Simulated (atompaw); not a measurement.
**Pseudopotential generation for Pa: PAW (atompaw), LDA (PW92)**

Aim: build the potential from the settings below, then test how well it stands in for the atom: scattering, ghost states and the plane-wave cutoff that it needs.

Program: atompaw 4.2.0.5. Reference atom: LDA (PW92), scalar-relativistic, spherical and spin-unpolarised. All values are calculated.

## 1. Starting point

The settings as typed:

```json
{"element": "protactinium (Pa, Z = 91)", "type": "PAW", "frozen core": "[Xe] 4f14 5d10", "valence charge": "13", "reference configuration": "5f2 6s2 6p6 6d1 7s2 7p0", "partial waves": "6s (bound): rc 2.15 bohr; 7s (bound): rc 3.00 bohr; 6p (bound): rc 2.40 bohr; 7p (bound, empty): rc 3.00 bohr; 6d (bound): rc 3.00 bohr; 6d channel at 0.2 Ry: rc 3.00 bohr; 5f (bound): rc 3.00 bohr; 5f channel at 4.15 Ry: rc 1.45 bohr", "local potential": "bessel scheme, radius 2.65 bohr", "core correction": "smooth core density matched at 2.40 bohr", "augmentation charge": "besselshape compensation charge, radius 2.65 bohr; PAW radius 3.00 bohr; waves and projectors: custom rrkj gramschmidtortho"}
```

An earlier all-electron run gives the scale for the radii.

All-electron outer shells of the reference configuration (LDA (PW92), scalar-relativistic, ld1.x):

| shell | level (eV) | outermost node (bohr) | outermost maximum (bohr) |
| --- | --- | --- | --- |
| 5p | -196.87 | 0.41 | 0.71 |
| 5d | -93.14 | 0.43 | 0.82 |
| 6s | -45.91 | 0.80 | 1.39 |
| 6p | -22.53 | 0.91 | 1.65 |
| 7s | -4.32 | 1.79 | 3.54 |
| 6d | -2.50 | 1.10 | 2.49 |
| 5f | -2.50 | 0.45 | 1.11 |
| 7p | -1.24 | 2.27 | 5.02 |

## 2. Generation

The input, Pa.input:

```
Pa 91
LDA-PW scalarrelativistic loggrid 2001 logderivrange -5 5 251
7 7 6 5 0 0
7 1 0
6 2 1
5 3 2
0 0 0
c
c
c
c
c
v
v
c
c
c
c
v
v
c
c
c
v
c
v
3
3.00 2.65 2.65 2.40
n
n
y
0.2
n
y
4.15
n
custom rrkj gramschmidtortho besselshape
bessel
2.15
3.00
2.40
3.00
3.00
3.00
3.00
1.45
PWSCFOUT
UPFDX 0.0125d0 UPFXMIN -7.d0 UPFZMESH 91.d0
END
```

Run with:

```sh
$ atompaw < Pa.input > Pa.log
```

Output in the file Pa (summary file):

```text
 Completed calculations for Pa (AE)

 Exchange-correlation type: LDA, Perdew-Wang correlation

 Radial integration grid is logarithmic 
 r0 =   7.6178356E-05 h =   6.9322304E-03   n =      2001 rmax =   8.0000000E+01

 Scalar relativistic calculation

 AEatom converged in  38 iterations
   nz     =  91.00
   delta  =       9.446973602952E-16

 All Electron Orbital energies:         
  n  l      occupancy      energy
  1  0      2.0000000E+00 -8.3031723E+03
  2  0      2.0000000E+00 -1.5460604E+03
  3  0      2.0000000E+00 -3.8880391E+02
  4  0      2.0000000E+00 -9.8257084E+01
  5  0      2.0000000E+00 -2.1662901E+01
  6  0      2.0000000E+00 -3.3741932E+00
  7  0      2.0000000E+00 -3.1746326E-01
  2  1      6.0000000E+00 -1.2889211E+03
  3  1      6.0000000E+00 -3.1726750E+02
  4  1      6.0000000E+00 -7.4887110E+01
  5  1      6.0000000E+00 -1.4470005E+01
  6  1      6.0000000E+00 -1.6557449E+00
  7  1      0.0000000E+00 -9.0934341E-02
  3  2      1.0000000E+01 -2.5426365E+02
  4  2      1.0000000E+01 -5.1064268E+01
  5  2      1.0000000E+01 -6.8457444E+00
  6  2      1.0000000E+00 -1.8387310E-01
  4  3      1.4000000E+01 -2.5663632E+01
  5  3      2.0000000E+00 -1.8362681E-01

 Total energy
   Total                    :   -54384.52057658834383

 ---
 Completed calculations for Pa (SC)

 Exchange-correlation type: LDA, Perdew-Wang correlation

 Radial integration grid is logarithmic 
 r0 =   7.6178356E-05 h =   6.9322304E-03   n =      2001 rmax =   8.0000000E+01

 Scalar relativistic calculation

 SCatom converged in   4 iterations
   nz     =  91.00
   delta  =       2.134578714890E-15

 Valence Electron Orbital energies:         
  n  l      occupancy      energy
   6  0      2.0000000E+00 -3.3741932E+00
   7  0      2.0000000E+00 -3.1746326E-01
   6  1      6.0000000E+00 -1.6557449E+00
   7  1      0.0000000E+00 -9.0934341E-02
   6  2      1.0000000E+00 -1.8387310E-01
   5  3      2.0000000E+00 -1.8362681E-01

 Total energy
   Total                    :   -54384.52057660384889
   Valence                  :     -968.53614610698878

 PAW parameters: 
       lmax =            3
         rc =    3.0133648230640806     
        irc =         1528
   rc_shape =    2.6598609026590951     
    rc_vloc =    2.6598609026590951     
    rc_core =    2.4138420384480308     
   Vloc: truncated form - Vps(r)=A.sin(qr)/r for r<rc
   Projector type: RRKJ pseudization + Gram-Schmidt ortho.
   Bessel compensation charge shape zeroed at   2.6599E+00

 Number of basis functions     8
 No.   n  nodes  l      Energy         Cp coeff         Occ
  1    6    5    0   -0.3374193E+01  0.1000000E+01  0.2000000E+01
  2    7    6    0   -0.3174633E+00  0.1036470E+01  0.2000000E+01
  3    6    4    1   -0.1655745E+01  0.1000000E+01  0.6000000E+01
  4    7    5    1   -0.9093434E-01  0.5670983E+00  0.0000000E+00
  5    6    3    2   -0.1838731E+00  0.1000000E+01  0.1000000E+01
  6  999    4    2    0.2000000E+00 -0.1064792E-01  0.0000000E+00
  7    5    1    3   -0.1836268E+00  0.1000000E+01  0.2000000E+01
  8  999    2    3    0.4150000E+01  0.1067979E+01  0.0000000E+00

 Eigenvalues of overlap operator (in the basis of projectors):
    1        8.83034033E-02
    2        1.07089011E-01
    3        1.14573924E-01
    4        2.10156962E-01
    5        5.00440414E+00
    6        1.22218965E+01
    7        2.20317116E+01
    8        2.87943009E+01

 Orbital leakage outside PAW augmentation regions
   orb  is_core?  %out_of_sphere
   1 0    T           0.00
   2 0    T           0.00
   3 0    T           0.00
   4 0    T          -0.00
   5 0    T           0.00
   6 0    F           0.67
   7 0    F          79.14
   2 1    T           0.00
   3 1    T           0.00
   4 1    T           0.00
   5 1    T           0.00
   6 1    F           5.08
   7 1    F          95.38
   3 2    T           0.00
   4 2    T           0.00
   5 2    T           0.00
   6 2    F          50.98
   4 3    T           0.00
   5 3    F           6.74

 Summary of PAW energies
   Total valence energy     :   -968.53614735940835
   Smooth energy            :     53.09781796106169
   One center               :  -1021.63396532047000
   Smooth kinetic           :     23.45982466046751
   Vloc energy              :     29.70624142071248
   Smooth exch-corr         :    -14.01807662790020
   One-center xc            :   -884.25795049787814
```

Run time: 26 s. Hardware: 1 thread of Intel Xeon Platinum 8259CL at 2.50GHz, shared host.

Partial waves on a coarse radial grid (AE all-electron, PS pseudo):

| r (bohr) | 7p AE | 7p PS | 5f AE | 5f PS |
| --- | --- | --- | --- | --- |
| 0.115 | -0.0573 | 0.0101 | -0.1810 | 0.0000 |
| 0.231 | 0.0674 | 0.0399 | -0.3983 | 0.0004 |
| 0.346 | 0.0453 | 0.0862 | -0.2634 | 0.0019 |
| 0.462 | -0.0604 | 0.1456 | 0.0351 | 0.0059 |
| 0.577 | -0.1172 | 0.2119 | 0.3278 | 0.0138 |
| 0.692 | -0.1053 | 0.2798 | 0.5540 | 0.0268 |
| 0.808 | -0.0488 | 0.3440 | 0.7053 | 0.0465 |
| 0.923 | 0.0225 | 0.3980 | 0.7909 | 0.0729 |
| 1.038 | 0.0898 | 0.4382 | 0.8286 | 0.1063 |
| 1.154 | 0.1433 | 0.4616 | 0.8331 | 0.1463 |
| 1.269 | 0.1785 | 0.4664 | 0.8156 | 0.1904 |
| 1.385 | 0.1960 | 0.4526 | 0.7842 | 0.2374 |
| 1.500 | 0.1977 | 0.4220 | 0.7451 | 0.2838 |
| 1.615 | 0.1865 | 0.3773 | 0.7020 | 0.3273 |
| 1.731 | 0.1650 | 0.3214 | 0.6571 | 0.3656 |
| 1.846 | 0.1362 | 0.2591 | 0.6127 | 0.3957 |
| 1.962 | 0.1020 | 0.1933 | 0.5694 | 0.4166 |
| 2.077 | 0.0647 | 0.1285 | 0.5285 | 0.4271 |
| 2.192 | 0.0256 | 0.0667 | 0.4899 | 0.4278 |
| 2.308 | -0.0145 | 0.0093 | 0.4535 | 0.4193 |
| 2.423 | -0.0540 | -0.0420 | 0.4200 | 0.4035 |
| 2.538 | -0.0925 | -0.0875 | 0.3890 | 0.3825 |
| 2.654 | -0.1298 | -0.1284 | 0.3601 | 0.3584 |
| 2.769 | -0.1652 | -0.1650 | 0.3338 | 0.3336 |
| 2.885 | -0.1987 | -0.1987 | 0.3094 | 0.3094 |
| 3.000 | -0.2299 | -0.2299 | 0.2871 | 0.2871 |

## 3. Logarithmic derivatives

Taken from the files of the generation run. The phase is arctan(r·u′/u) with u = r·R, unwrapped, with energies in Ry. A pole is an energy at which the radial function vanishes at the test radius. The pseudo phase is shifted by a multiple of π to meet the all-electron one at the reference energy. Levels narrower than the energy grid can be missing from the poles. The last column is the largest difference on the grid between −1 and +1 Ry.

| channel | radius (bohr) | reference (Ry) | poles AE | poles PS | window around the reference with phases within 0.05 rad (Ry) | largest difference near zero (rad) |
| --- | --- | --- | --- | --- | --- | --- |
| s | 3.01 | -0.32 | -3.30, 2.63 | -3.30, 2.09 | below 2.0 | 0.031 |
| p | 3.01 | -0.09 | -1.38, 4.41 | -1.38, 4.43 | the whole range | 0.005 |
| d | 3.01 | -0.18 | 0.94 | 0.94 | below 3.1 | 0.000 |
| f | 3.01 | -0.18 | -0.04, 4.03 | -0.03, 4.03 | below 1.0 | 0.047 |

Phases (rad) along the scan:

| E (Ry) | f AE | f PS | d AE | d PS |
| --- | --- | --- | --- | --- |
| -5.00 | 1.427 | 1.429 | 1.416 | 1.415 |
| -4.52 | 1.421 | 1.422 | 1.407 | 1.407 |
| -4.04 | 1.412 | 1.414 | 1.396 | 1.396 |
| -3.56 | 1.403 | 1.405 | 1.383 | 1.382 |
| -3.08 | 1.391 | 1.394 | 1.365 | 1.365 |
| -2.60 | 1.377 | 1.380 | 1.343 | 1.342 |
| -2.12 | 1.358 | 1.362 | 1.310 | 1.310 |
| -1.64 | 1.331 | 1.336 | 1.258 | 1.258 |
| -1.16 | 1.288 | 1.294 | 1.158 | 1.157 |
| -0.68 | 1.183 | 1.193 | 0.876 | 0.876 |
| -0.20 | -0.960 | -0.960 | -0.441 | -0.441 |
| 0.28 | -1.781 | -1.767 | -1.324 | -1.324 |
| 0.76 | -1.944 | -1.914 | -1.529 | -1.529 |
| 1.24 | -2.219 | -2.139 | -1.627 | -1.627 |
| 1.72 | -3.102 | -2.846 | -1.701 | -1.702 |
| 2.20 | -4.148 | -4.051 | -1.783 | -1.786 |
| 2.68 | -4.467 | -4.445 | -1.910 | -1.920 |
| 3.16 | -4.596 | -4.590 | -2.208 | -2.260 |
| 3.64 | -4.669 | -4.668 | -3.230 | -3.449 |
| 4.12 | -4.722 | -4.722 | -4.171 | -4.260 |
| 4.60 | -4.767 | -4.766 | -4.438 | -4.483 |

## 4. Cutoff and ghost test in a Bessel basis

A separate test, outside the generator: the pseudo-atom's Hamiltonian at the reference potential is diagonalised in spherical Bessel functions j_l(qr) that vanish at 20 bohr, with q² up to the cutoff.

All-electron valence levels (Ry): 6s -3.3742, 7s -0.3175, 6p -1.6557, 7p -0.0909, 6d -0.1839, 5f -0.1836. The lowest levels of each channel (Ry) by cutoff; the last column sums, over occupied levels, occupation times the distance from the level at 400 Ry. A positive value at high cutoff is not a bound level.

| cutoff (Ry) | s #1 | s #2 | p #1 | p #2 | d #1 | f #1 | Σ f·Δε (mRy) |
| --- | --- | --- | --- | --- | --- | --- | --- |
| 8 | -3.3558 | -0.3174 | -1.6379 | -0.0757 | -0.1802 | -0.1018 | 311.8 |
| 12 | -3.3737 | -0.3174 | -1.6538 | -0.0881 | -0.1838 | -0.1785 | 23.3 |
| 15 | -3.3739 | -0.3175 | -1.6555 | -0.0907 | -0.1838 | -0.1834 | 2.9 |
| 21 | -3.3741 | -0.3175 | -1.6556 | -0.0908 | -0.1839 | -0.1835 | 1.6 |
| 25 | -3.3742 | -0.3175 | -1.6557 | -0.0909 | -0.1839 | -0.1836 | 0.4 |
| 35 | -3.3742 | -0.3175 | -1.6557 | -0.0909 | -0.1839 | -0.1836 | 0.2 |
| 400 | -3.3742 | -0.3175 | -1.6558 | -0.0909 | -0.1839 | -0.1836 | 0.0 |

The sum stays within 10 mRy from 15 Ry and within 1 mRy from 25 Ry. The sum leaves out empty levels, which can need more. Ghost test: no level below the all-electron spectrum of its channel (s, p, d, f tested).

## 5. Summary of results

| quantity | value |
| --- | --- |
| cutoffs for 10 and 1 mRy, occupied levels | 15 Ry and 25 Ry |
| bound ghosts | none found |
| largest phase difference near zero energy, channels read | 0.047 rad |
| lowest eigenvalue of the overlap (Bessel basis) | 0.080 (p) |
| share of valence orbitals outside the PAW sphere | 6s 1 %, 7s 79 %, 6p 5 %, 7p 95 %, 6d 51 %, 5f 7 % |
| UPF file | written |

In words: The potential is soft on the atom at that tolerance: the looser tolerance needs 15 Ry. No bound ghost shows below the valence levels. Near zero energy the largest phase difference among the channels read is 0.05 rad, in the f channel.
